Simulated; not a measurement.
# TiMoC2: the cost of one run

Computed with an electronic-structure code (DFT PBE, scalar-relativistic, plane waves, PAW, unless a step's input says otherwise).

## Step 1: The system as given

The structure is trigonal, space group R-3m (No. 166). Conventional cell: a = 3.064 Å, b = 3.064 Å, c = 15.170 Å, α = 90.00°, β = 90.00°, γ = 120.00°. Ti (site symmetry -3m) is surrounded by 6 C at 2.16 Å. Around Mo (site symmetry -3m) lie 6 C at 2.19 Å. Around C (site symmetry 3m) lie 3 Ti at 2.16 Å and 3 Mo at 2.19 Å.

Structure file:

```cif
data_structure
_symmetry_space_group_name_H-M 'P 1'
_symmetry_Int_Tables_number 1
_cell_length_a 5.3572
_cell_length_b 5.3572
_cell_length_c 5.3572
_cell_angle_alpha 33.236
_cell_angle_beta 33.236
_cell_angle_gamma 33.236
_cell_volume 41.12
loop_
_atom_site_label
_atom_site_type_symbol
_atom_site_fract_x
_atom_site_fract_y
_atom_site_fract_z
_atom_site_occupancy
Ti1 Ti 0.00000 0.00000 0.00000 1
Mo1 Mo 0.50000 0.50000 0.50000 1
C1 C 0.74853 0.74853 0.74853 1
C2 C 0.25147 0.25147 0.25147 1
```

The structure comes from the Materials Project (structure only).

## Step 2: Ground state at the listed geometry

Contents of input.yaml:

```yaml
crystal:
  lattice:
    - [1.5320962146, 0.8845561619, 5.0567002039]
    - [-1.5320962146, 0.8845561619, 5.0567002039]
    - [0.0, -1.7691123239, 5.0567002039]
  atoms:
    - { symbol: Ti, position: [0.0, 0.0, 0.0] }
    - { symbol: Mo, position: [0.5, 0.5, 0.5] }
    - { symbol: C, position: [0.74853, 0.74853, 0.74853] }
    - { symbol: C, position: [0.25147, 0.25147, 0.25147] }
basis:
  ecutwfc: 500
  fft_grid_basis: typed
kpoints:
  mp_grid: { grid: [15, 15, 15] }
hamiltonian:
  xc: pbe
scf:
  occupations: { method: gaussian, width: 0.05 }
output:
  forces: true
  stress: true
  eigenvalues: true
  bader: true
  write_density: true
  volumetric_format: npy
  elf: true
```

On the command line:

```sh
$ dft run input.yaml --threads 1 --pin off --max-ram 2560MiB --backend cpu --events-out ev --progress --plain --runs-dir out
```

Q: Estimate wall time and peak memory on 1 thread of Intel Xeon 6975P-C (Granite Rapids), shared host.

About 30 s, with a peak of 0.67 GiB.
